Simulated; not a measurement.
# HF/def2-SVP (paw set gaussian, start density atoms) run of ScF3 (SMILES [F][Sc]([F])[F])

Aim: the vertical singlet–triplet gap of ScF3 at HF/def2-SVP (paw set gaussian, start density atoms), from 2 runs. 

The calculation is run with an electronic-structure code.

5 further runs of the same task are left out: 2 for a known fault of the program, 3 set aside as unsound or not needed.

### 1 The molecule

ScF3 has 4 atoms, charge 0, and is taken as a singlet. SMILES: `[F][Sc]([F])[F]`. Geometry: a GFN2-xTB relaxation, a rough one for these elements and not checked as a minimum.

Bond lengths: Sc1–F2 1.756 Å, Sc1–F3 1.756 Å, Sc1–F4 1.756 Å. Angles: F2–Sc1–F3 120.0°, F2–Sc1–F4 120.0°, F3–Sc1–F4 120.0°.

### 2 The energy at HF/def2-SVP (paw set gaussian, start density atoms)

File run.yaml:

```yaml
basis:
  gaussian:
    orbitals: def2-SVP.json
crystal:
  periodic: [false, false, false]
  atoms:
    - symbol: Sc
      position_ang: [0.000170, 0.000200, 0.001040]
    - symbol: F
      position_ang: [1.755860, -0.024050, 0.011080]
    - symbol: F
      position_ang: [-0.857160, 1.532520, -0.015350]
    - symbol: F
      position_ang: [-0.898870, -1.508670, 0.003230]
output: {orbitals: {seedname: orbitals}}
hamiltonian:
  xc: hf
  pseudopotentials: {relativity: none}
```

The basis set def2-SVP is read from a file made from the Basis Set Exchange's data (not shown).

Command:

```console
$ dft run run.yaml --threads 1 --pin off --max-ram 3480MiB --events-out events.jsonl --progress --plain --runs-dir runs
```

Log:

```text
Warning: RAYON_NUM_THREADS=1 ignored (pool sized by the plan → 1); use --threads N
Functional definition: HF
  name "HF"
  exchange = exact_x
  correlation = 0
726 factors; integrals over basis functions are off by at most 4.8e-4 eV
mean field evaluation 1: about -28784.0304 eV, gradient 5.5e1 eV
mean field evaluation 2: about -28784.0867 eV, gradient 5.5e1 eV
mean field evaluation 4: about -28789.2937 eV, gradient 1.4e0 eV
mean field evaluation 8: about -28789.3295 eV, gradient 2.8e-5 eV
mean field -28789.32953631 eV, -1057.9883463508 hartree, gradient 7.3e-5 eV, S^2 0.000000; 0 other end points of the search recorded, 0 dependent functions left out
reference -28789.32953631 eV, -1057.9883463508 hartree; 24, 24 occupied and 49, 49 virtual orbitals, 726 factors
Total energy: -28789.32953631 eV, -1057.9883463508 hartree
```

Run time: 0.77 s. Hardware: 1 thread of Intel Xeon at 2.70GHz, shared host.

### 3 The triplet

run.yaml, as its differences from that of step 2:

```diff
@@ -14,3 +14,5 @@
       position_ang: [-0.898870, -1.508670, 0.003230]
-output: {orbitals: {seedname: orbitals}}
+magnetization:
+  spin_polarized: false
+  initial_magnetization: 2
 hamiltonian:
@@ -18 +20,2 @@
   pseudopotentials: {relativity: none}
+output: {orbitals: {seedname: orbitals}}
```

The basis set def2-SVP is read from a file made from the Basis Set Exchange's data (not shown).

Command:

```console
$ dft run run.yaml --threads 1 --pin off --max-ram 3480MiB --events-out events.jsonl --progress --plain --runs-dir runs
```

Log:

```text
Warning: RAYON_NUM_THREADS=1 ignored (pool sized by the plan → 1); use --threads N
[... 4 set-up lines as earlier in the session ...]
726 factors; integrals over basis functions are off by at most 4.8e-4 eV
mean field evaluation 1: about -28776.1447 eV, gradient 3.6e1 eV
mean field evaluation 2: about -28776.2085 eV, gradient 3.6e1 eV
mean field evaluation 4: about -28779.8309 eV, gradient 1.0e1 eV
mean field evaluation 8: about -28780.5801 eV, gradient 1.3e1 eV
mean field evaluation 16: about -28781.6649 eV, gradient 2.4e-1 eV
mean field evaluation 32: about -28781.7556 eV, gradient 1.7e-5 eV
mean field evaluation 64: about -28771.8012 eV, gradient 5.7e1 eV
mean field evaluation 96: about -28781.5941 eV, gradient 3.0e0 eV
mean field evaluation 128: about -28781.5994 eV, gradient 1.8e0 eV
mean field evaluation 160: about -28780.2279 eV, gradient 5.3e0 eV
mean field evaluation 192: about -28778.6591 eV, gradient 2.5e-1 eV
mean field evaluation 224: about -28778.8156 eV, gradient 1.1e1 eV
mean field evaluation 256: about -28772.4352 eV, gradient 4.8e1 eV
mean field evaluation 288: about -28778.0927 eV, gradient 6.2e0 eV
mean field evaluation 320: about -28775.9958 eV, gradient 3.5e1 eV
mean field evaluation 352: about -28779.8021 eV, gradient 1.1e1 eV
mean field evaluation 384: about -28778.0415 eV, gradient 1.1e1 eV
mean field evaluation 416: about -28780.3046 eV, gradient 1.1e1 eV
mean field evaluation 448: about -28778.1817 eV, gradient 3.0e0 eV
mean field evaluation 480: about -28778.4645 eV, gradient 2.3e1 eV
mean field evaluation 512: about -28781.6891 eV, gradient 3.0e-1 eV
mean field evaluation 544: about -28781.7595 eV, gradient 3.9e-5 eV
mean field evaluation 576: about -28780.8523 eV, gradient 7.7e0 eV
mean field evaluation 608: about -28781.3568 eV, gradient 4.5e0 eV
mean field evaluation 640: about -28780.4245 eV, gradient 3.9e0 eV
mean field evaluation 672: about -28778.6129 eV, gradient 1.3e0 eV
mean field evaluation 704: about -28778.3340 eV, gradient 1.5e0 eV
mean field evaluation 736: about -28776.6897 eV, gradient 7.6e0 eV
mean field evaluation 768: about -28774.6255 eV, gradient 4.2e1 eV
mean field evaluation 800: about -28762.5328 eV, gradient 1.4e1 eV
mean field -28781.75950177 eV, -1057.7101527128 hartree, gradient 2.7e-6 eV, S^2 2.000000; 3 other end points of the search recorded, 0 dependent functions left out
reference -28781.75950177 eV, -1057.7101527128 hartree; 25, 23 occupied and 48, 50 virtual orbitals, 726 factors
Total energy: -28781.75950177 eV, -1057.7101527128 hartree
```

Run time: 16 s. Hardware: 1 thread of Intel Xeon at 2.70GHz, shared host.

### 4 Summary of results

At HF/def2-SVP (paw set gaussian, start density atoms):

| quantity | value |
| --- | --- |
| singlet: total energy | -1057.98835 Eh |
| singlet: HOMO energy | -16.47 eV |
| singlet: LUMO energy | 0.51 eV |
| singlet: HOMO–LUMO gap | 16.98 eV |
| triplet: total energy | -1057.71015 Eh |
| triplet: ⟨S²⟩ | 2.000 |
| vertical energy of the triplet above the singlet | 7.570 eV |

What this shows: At this shape the triplet lies 7.57 eV (730 kJ/mol) above the singlet.
